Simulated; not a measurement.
# PtSe2Cl: the cost of one run

Computed with an electronic-structure code (DFT PBE+D3(BJ), scalar-relativistic, plane waves, PAW, unless a step's input says otherwise).

3 further runs of the same task are left out: 1 that didn't finish, 2 set aside as unsound or not needed.

**1. Starting point**

The structure is trigonal, space group P-3m1 (No. 164). Conventional cell: a = 3.489 Å, b = 3.489 Å, c = 32.000 Å, α = 90.00°, β = 90.00°, γ = 120.00°. Pt (site symmetry -3m) has 6 Se at 2.50 Å as nearest neighbours. Around Se (site symmetry 3m) lie 3 Pt at 2.50 Å.

Coordinates:

```
CELL_PARAMETERS angstrom
3.48853 0.00000 0.00000
-1.74427 3.02116 0.00000
0.00000 0.00000 32.00000
ATOMIC_POSITIONS crystal
Pt 0.00000 0.00000 0.50000
Se 0.33333 0.66667 0.54623
Se 0.66667 0.33333 0.45377
```

**6. The grid**

Atoms count from 1 in the order of the input.

Cl is moved over the surface cell; relaxed at each place: the height of the adsorbate's atoms; substrate rigid; the origin of the map has the adsorbate above Se2.

- position of Cl4 along the first surface vector, from above Se2: 6 values from 0.000 to 0.833, periodic
- position of Cl4 along the second surface vector, from above Se2: 6 values from 0.000 to 0.833, periodic

Relaxed at each point: the height of the adsorbate's atoms; substrate rigid. Points are written as (first, second).

The two vectors of the plane (Å): (3.706, 0.000, 0.000); (-1.853, 3.210, 0.000).

(The set-up runs are not shown.)

**7. Point (0/6, 0/6) of the map's two axes**

The input, input.yaml:

```yaml
crystal:
  lattice:
    - [3.7062872665, 0.0, 0.0]
    - [-1.8531436332, 3.2097389265, 0.0]
    - [0.0, 0.0, 18.149925568]
  atoms:
    - { symbol: Pt, position: [0.0, 0.0, 0.2933875824] }
    - { symbol: Se, position: [0.3333333333, 0.6666666667, 0.3663885862] }
    - { symbol: Se, position: [0.6666666667, 0.3333333333, 0.2203865787] }
    - { symbol: Cl, position: [0.3333333333, 0.6666666667, 0.4887031374], spin: 1.0 }
basis:
  ecutwfc: 420
kpoints:
  mp_grid: { grid: [9, 9, 1] }
hamiltonian:
  xc: pbe
  pseudopotentials: { kind: paw, paw: { folder: soft_1 } }
  dispersion: d3bj
scf:
  occupations: { method: gaussian, width: 0.05 }
output:
  forces: true
  eigenvalues: true
  populations: true
magnetization:
  spin_polarized: true
relax:
  adjacent_minimum: "off"
  f_tol: 0.025
  max_steps: 16
  constraints: [{ sites: [0, 1, 2] }, { sites: [3], fix: xy }]
efield:
  axis: 3
  dipole_correction: true
  ramp_width: 0.04
```

Started as:

```bash
dft run input.yaml --threads 1 --pin off --max-ram 3072MiB --backend cpu --events-out ev --progress --plain --runs-dir out
```

**Question.** How long does this run take on 1 thread of Arm Neoverse V1, shared host, and how much memory does it need?

About 85 s, with a peak of 0.5 GiB.
